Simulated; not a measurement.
# AlSiH4Cl (SMILES [SiH3][AlH][Cl]): wB97M-V/aug-cc-pVDZ

What is the electronic atomisation energy of AlSiH4Cl at wB97M-V/aug-cc-pVDZ? 

The results are computed with an electronic-structure code.

67 further runs of the same task are left out: 67 set aside as unsound or not needed.

## (1) The system as given

AlSiH4Cl: 7 atoms, total charge 0, spin state singlet. SMILES: `[SiH3][AlH][Cl]`. The coordinates come from a PBE0-D4/def2-TZVP relaxation.

Bond lengths: Si1–Al2 2.446 Å, Al2–Cl3 2.104 Å, Si1–H4 1.490 Å, Si1–H5 1.490 Å, Si1–H6 1.489 Å, Al2–H7 1.581 Å. Angles: Si1–Al2–Cl3 116.2°, Si1–Al2–H7 127.5°, Cl3–Al2–H7 116.3°, Al2–Si1–H4 110.2°, Al2–Si1–H5 110.2°, Al2–Si1–H6 112.2°, H4–Si1–H5 107.8°, H4–Si1–H6 108.2°, H5–Si1–H6 108.1°.

## (2) A single-point energy at wB97M-V/aug-cc-pVDZ

The input, input.yaml:

```yaml
crystal:
  periodic: [false, false, false]
  atoms:
    - {symbol: Si, position_ang: [-0.861200, 0.582500, -0.311200]}
    - {symbol: Al, position_ang: [1.094800, -0.612400, 0.543100]}
    - {symbol: Cl, position_ang: [1.783400, -2.223100, -0.622900]}
    - {symbol: H, position_ang: [-2.012700, -0.351800, -0.455300]}
    - {symbol: H, position_ang: [-0.567600, 1.154700, -1.655100]}
    - {symbol: H, position_ang: [-1.276600, 1.696100, 0.586300]}
    - {symbol: H, position_ang: [1.901100, -0.314000, 1.869500]}
basis:
  gaussian: {orbitals: aug-cc-pVDZ}
hamiltonian: {xc: {name: wB97M-V}}
accuracy: high
output: {orbitals: {seedname: orbitals}}
```

Command:

```bash
dft run input.yaml --threads 1 --pin off --max-ram 3480MiB --events-out events.jsonl --progress --plain --runs-dir runs
```

The log of the run:

```text
Warning: RAYON_NUM_THREADS=1 ignored (pool sized by the plan → 1); use --threads N
Functional definition: wB97M-V
  name "wB97M-V"
  parameter omega = 0.3/bohr
  parameter cx = 0.15
  parameter cx01 = 1.007
  parameter cx10 = 0.259
  parameter css00 = 0.443
  parameter css04 = -1.437
  parameter css10 = -4.535
  parameter css20 = -3.390
  parameter css43 = 4.278
  parameter cos00 = 1.000
  parameter cos10 = 1.358
  parameter cos20 = 2.924
  parameter cos21 = -8.812
  parameter cos60 = -1.390
  parameter cos61 = 9.142
  parameter b = 6.0
  parameter c = 0.01
  gx(w, u) = 1 - cx + cx01*u + cx10*w
  gss(w, u) = css00 + css04*u^4 + css10*w + css20*w^2 + css43*w^4*u^3
  gos(w, u) = cos00 + cos10*w + (cos20 + cos21*u)*w^2 + (cos60 + cos61*u)*w^6
  exchange = spin_sum(e_x_unif_sr(omega)*gx(b97_w, b97_u_x)) + cx*exact_x_sr(omega) + exact_x_lr(omega)
  correlation = spin_sum(e_c_pw_mod_same_spin*gss(b97_w, b97_u_same))
      + integral(e_c_pw_mod_opposite_spin*gos(b97_w_opposite, b97_u_opposite)) + vv10(b, c)
2369 factors; integrals over basis functions are off by at most 4.1e-9 eV
628 factors; integrals over basis functions are off by at most 2.1e-9 eV
mean field evaluation 1: about -27061.0796 eV, gradient 1.4e1 eV
mean field evaluation 2: about -27061.6787 eV, gradient 8.2e0 eV
mean field evaluation 4: about -27061.8673 eV, gradient 2.7e-1 eV
mean field evaluation 8: about -27061.9022 eV, gradient 4.6e-3 eV
mean field evaluation 16: about -27061.9022 eV, gradient 3.9e-6 eV
mean field -27061.90215640 eV, -994.5065610315 hartree, gradient 6.4e-8 eV, S^2 0.000000; 0 other end points of the search recorded, 0 dependent functions left out
reference -27061.90217082 eV, -994.5065615616 hartree; 24, 24 occupied and 93, 93 virtual orbitals, 2369 factors
Total energy: -27061.90217082 eV, -994.5065615616 hartree
```

Wall time 59 s (1 thread of Intel Xeon 6975P-C (Granite Rapids), shared host); peak memory 0.85 GiB.

## (3) The Al atom

The input, job.yaml:

```yaml
crystal:
  periodic: [false, false, false]
  atoms:
    - {symbol: Al, position_ang: [0.000000, 0.000000, 0.000000]}
basis:
  gaussian:
    orbitals: aug-cc-pVDZ
hamiltonian:
  xc: {name: wB97M-V}
magnetization:
  spin_polarized: true
  initial_magnetization: 1
accuracy: high
```

Run the same way, it converges to -242.34708 Eh (log not shown).

## (4) The Cl atom at the same level

The input, in.yaml:

```yaml
crystal:
  periodic: [false, false, false]
  atoms:
    - symbol: Cl
      position_ang: [0.000000, 0.000000, 0.000000]
basis:
  gaussian: {orbitals: aug-cc-pVDZ}
magnetization: {spin_polarized: true, initial_magnetization: 1}
hamiltonian: {xc: {name: wB97M-V}}
accuracy: high
```

Command:

```bash
dft run in.yaml --threads 1 --pin off --max-ram 3480MiB --events-out events.jsonl --progress --plain --runs-dir runs
```

The log of the run:

```text
Warning: RAYON_NUM_THREADS=1 ignored (pool sized by the plan → 1); use --threads N
Functional definition: wB97M-V
  name "wB97M-V"
  parameter omega = 0.3/bohr
  parameter cx = 0.15
  parameter cx01 = 1.007
  parameter cx10 = 0.259
  parameter css00 = 0.443
  parameter css04 = -1.437
  parameter css10 = -4.535
  parameter css20 = -3.390
  parameter css43 = 4.278
  parameter cos00 = 1.000
  parameter cos10 = 1.358
  parameter cos20 = 2.924
  parameter cos21 = -8.812
  parameter cos60 = -1.390
  parameter cos61 = 9.142
  parameter b = 6.0
  parameter c = 0.01
  gx(w, u) = 1 - cx + cx01*u + cx10*w
  gss(w, u) = css00 + css04*u^4 + css10*w + css20*w^2 + css43*w^4*u^3
  gos(w, u) = cos00 + cos10*w + (cos20 + cos21*u)*w^2 + (cos60 + cos61*u)*w^6
  exchange = spin_sum(e_x_unif_sr(omega)*gx(b97_w, b97_u_x)) + cx*exact_x_sr(omega) + exact_x_lr(omega)
  correlation = spin_sum(e_c_pw_mod_same_spin*gss(b97_w, b97_u_same))
      + integral(e_c_pw_mod_opposite_spin*gos(b97_w_opposite, b97_u_opposite)) + vv10(b, c)
231 factors; integrals over basis functions are off by at most 3.0e-9 eV
102 factors; integrals over basis functions are off by at most 1.1e-9 eV
mean field evaluation 1: about -12520.4934 eV, gradient 2.2e0 eV
mean field evaluation 2: about -12520.5250 eV, gradient 4.4e-1 eV
mean field evaluation 4: about -12520.5258 eV, gradient 4.6e-1 eV
mean field evaluation 8: about -12520.5276 eV, gradient 2.6e-3 eV
mean field evaluation 16: about -12520.5276 eV, gradient 1.7e-8 eV
mean field -12520.52760691 eV, -460.1209028357 hartree, gradient 1.7e-8 eV, S^2 0.751657; 0 other end points of the search recorded, 0 dependent functions left out
reference -12520.52760981 eV, -460.1209029421 hartree; 9, 8 occupied and 18, 19 virtual orbitals, 231 factors
Total energy: -12520.52760981 eV, -460.1209029421 hartree
```

Run time: 2.9 s. Hardware: 1 thread of Intel Xeon 6975P-C (Granite Rapids), shared host; peak memory 0.24 GiB.

## (5) The H atom, same level

The input, molecule.yaml:

```yaml
crystal:
  periodic: [false, false, false]
  atoms:
    - {symbol: H, position_ang: [0.000000, 0.000000, 0.000000]}
basis:
  gaussian: {orbitals: aug-cc-pVDZ}
magnetization: {spin_polarized: true, initial_magnetization: 1}
hamiltonian: {xc: {name: wB97M-V}}
accuracy: high
```

Run the same way, it converges to -0.49284 Eh (log not shown).

## (6) The Si atom at the same level

The input, run.yaml:

```yaml
basis:
  gaussian:
    orbitals: aug-cc-pVDZ
crystal:
  periodic: [false, false, false]
  atoms:
    - {symbol: Si, position_ang: [0.000000, 0.000000, 0.000000]}
total_charge: 0
magnetization:
  spin_polarized: true
  initial_magnetization: 2
hamiltonian:
  xc: {name: wB97M-V}
accuracy: high
```

Run the same way, it converges to -289.35216 Eh (log not shown).

## (7) Results

At wB97M-V/aug-cc-pVDZ:

```
                     quantity          value
       molecule: total energy  -994.50656 Eh
        molecule: HOMO energy       -9.80 eV
        molecule: LUMO energy       -0.47 eV
      molecule: HOMO–LUMO gap        9.33 eV
        Al atom: total energy  -242.34708 Eh
                Al atom: ⟨S²⟩          0.751
        Cl atom: total energy  -460.12090 Eh
                Cl atom: ⟨S²⟩          0.752
         H atom: total energy    -0.49284 Eh
                 H atom: ⟨S²⟩          0.750
        Si atom: total energy  -289.35216 Eh
                Si atom: ⟨S²⟩          2.001
electronic atomisation energy      19.458 eV
```

What this shows: Taking the molecule apart into free atoms costs 19.46 eV (449 kcal/mol), before zero-point energy and without spin-orbit coupling.
